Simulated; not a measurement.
# HS (SMILES [SH]) at UCAM-B3LYP/cc-pVDZ

What is the electronic atomisation energy of HS at UCAM-B3LYP/cc-pVDZ? 

Program for the calculation: unnamed code.

55 further runs of the same task are left out: 2 that didn't finish, 53 set aside as unsound or not needed.

## (1) The system as given

HS: 2 atoms, total charge 0, spin state doublet. As SMILES, `[SH]`. Geometry: relaxed at PBE0-D4/def2-TZVP.

Bond lengths: S1–H2 1.346 Å.

## (2) A single-point energy at UCAM-B3LYP/cc-pVDZ

The input, job.yaml:

```yaml
crystal:
  periodic: [false, false, false]
  atoms:
    - {symbol: S, position_ang: [0.574560, -0.187810, 0.295460]}
    - {symbol: H, position_ang: [-0.574560, 0.187810, -0.295460]}
basis:
  gaussian:
    orbitals: cc-pVDZ
magnetization:
  spin_polarized: true
  initial_magnetization: 1
hamiltonian:
  xc: {name: CAM-B3LYP}
accuracy: high
```

On the command line:

```console
$ dft run job.yaml --threads 1 --pin off --max-ram 3480MiB --events-out events.jsonl --progress --plain --runs-dir runs
```

Log:

```text
Warning: RAYON_NUM_THREADS=1 ignored (pool sized by the plan → 1); use --threads N
Functional definition: CAM-B3LYP
  name "CAM-B3LYP"
  parameter alpha = 0.19
  parameter beta = 0.46
  parameter omega = 0.33/bohr
  parameter ac = 0.81
  exchange = (1 - alpha - beta)*b88_x + beta*b88_x_sr(omega) + alpha*exact_x + beta*exact_x_lr(omega)
  correlation = (1 - ac)*vwn5_c + ac*lyp_c
415 factors; integrals over basis functions are off by at most 3.0e-9 eV
133 factors; integrals over basis functions are off by at most 2.1e-9 eV
mean field evaluation 1: about -10850.4477 eV, gradient 4.4e0 eV
mean field evaluation 2: about -10850.5611 eV, gradient 2.1e0 eV
mean field evaluation 4: about -10850.5872 eV, gradient 3.2e-1 eV
mean field evaluation 8: about -10850.6146 eV, gradient 2.1e-2 eV
mean field evaluation 16: about -10850.6146 eV, gradient 5.1e-6 eV
mean field -10850.61456725 eV, -398.7527305356 hartree, gradient 2.2e-8 eV, S^2 0.752829; 0 other end points of the search recorded, 0 dependent functions left out
reference -10850.61457888 eV, -398.7527309632 hartree; 9, 8 occupied and 14, 15 virtual orbitals, 415 factors
Total energy: -10850.61457888 eV, -398.7527309632 hartree
```

Run time: 1.7 s. Hardware: 1 thread of Arm Neoverse V1, shared host; peak memory 0.093 GiB.

## (3) The H atom

The input, input.yaml:

```yaml
crystal:
  periodic: [false, false, false]
  atoms:
    - {symbol: H, position_ang: [0.000000, 0.000000, 0.000000]}
basis:
  gaussian:
    orbitals: cc-pVDZ
magnetization:
  spin_polarized: true
  initial_magnetization: 1
hamiltonian:
  xc: {name: CAM-B3LYP}
accuracy: high
```

Run the same way, it converges to -0.49789 Eh (log not shown).

## (4) The S atom, same level

The input, molecule.yaml:

```yaml
basis:
  gaussian:
    orbitals: cc-pVDZ
crystal:
  periodic: [false, false, false]
  atoms:
    - symbol: S
      position_ang: [0.000000, 0.000000, 0.000000]
magnetization:
  spin_polarized: true
  initial_magnetization: 2
hamiltonian:
  xc: {name: CAM-B3LYP}
accuracy: high
```

Run the same way, it converges to -398.11920 Eh (log not shown).

## (5) Results

At UCAM-B3LYP/cc-pVDZ:

```
                     quantity          value
       molecule: total energy  -398.75273 Eh
               molecule: ⟨S²⟩          0.753
         H atom: total energy    -0.49789 Eh
                 H atom: ⟨S²⟩          0.750
         S atom: total energy  -398.11920 Eh
                 S atom: ⟨S²⟩          2.002
electronic atomisation energy       3.691 eV
```

What this shows: Taking the molecule apart into free atoms costs 3.69 eV (85 kcal/mol), before zero-point energy and without spin-orbit coupling.
